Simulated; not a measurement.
Consider the interaction energy of a dimer with the counterpoise correction of ClH₂ISi, SMILES Cl[SiH2]I (Python API).

Script `dimer.py`:
```python
# -*- coding: utf-8 -*-
import dft as az

FIRST = [
    ('Cl', (-1.6721, 0.4328, -0.9039)),
    ('Si', (-0.0368, 0.0843, 0.1734)),
    ('I', (1.4809, -1.2474, -1.1767)),
    ('H', (-0.3633, -0.6488, 1.3889)),
    ('H', (0.5912, 1.3789, 0.5184)),
]
SECOND = [
    ('Cl', (5.0721, -0.1443, -2.3442)),
    ('Si', (5.3411, 1.442, -1.1748)),
    ('I', (3.3019, 1.7896, 0.0981)),
    ('H', (5.6168, 2.6311, -1.9695)),
    ('H', (6.4727, 1.173, -0.2601)),
]

def energy(atoms, ghosts=()):
    molecule = az.Crystal.molecule()
    for symbol, xyz in atoms:
        molecule = molecule.atom(symbol, xyz)
    calc = (
        molecule.calculation()
        .basis(gaussian='def2-SVP')
        .functional('B3LYP')
    )
    deck = calc.input()
    if ghosts:
        deck = deck.set(az.key.basis.gaussian.ghost_atoms, [{'symbol': s, 'position_ang': list(xyz)} for s, xyz in ghosts])
    return az.Session.from_dict(deck).plan().execute().report['free_energy_ev']

both = energy(FIRST + SECOND)
alone = energy(FIRST) + energy(SECOND)
ghosted = energy(FIRST, SECOND) + energy(SECOND, FIRST)
print(f'dimer {both:.6f} eV')
print(f'interaction, uncorrected   {(both - alone):8.3f} eV')
print(f'interaction, counterpoise  {(both - ghosted):8.3f} eV')
print(f'basis-set superposition    {(alone - ghosted):8.3f} eV')
```

How large is the interaction at this pose, and how much of it is basis-set superposition?

Uncorrected it is 0.274 eV, with the counterpoise correction 0.318 eV; the difference, 0.044 eV, is the superposition error. In this basis both values are repulsive.

The output:

`python dimer.py` gives:
```text
dimer -57065.297042 eV
interaction, uncorrected      0.274 eV
interaction, counterpoise     0.318 eV
basis-set superposition       0.044 eV
```

What to keep in mind:
- Total energies depend on the basis set; only differences at equal settings carry meaning.
- The dimer is a generated trial pose of unrelaxed monomers, not a minimum, so the figure is no binding energy, and the basis set is small.
- def2 sets replace the cores of elements past krypton by effective core potentials.
- b3lyp holds the VWN-RPA fit, as in Gaussian; the form of ORCA and Turbomole is b3lyp5.
- This level lacks the dispersion part of the attraction (electrostatics and induction are there), which can decide the sign where the interaction is weak.
- It ran for 26 s on 1 thread of Arm Neoverse V1, on a shared host, peak memory 0.49 GiB.
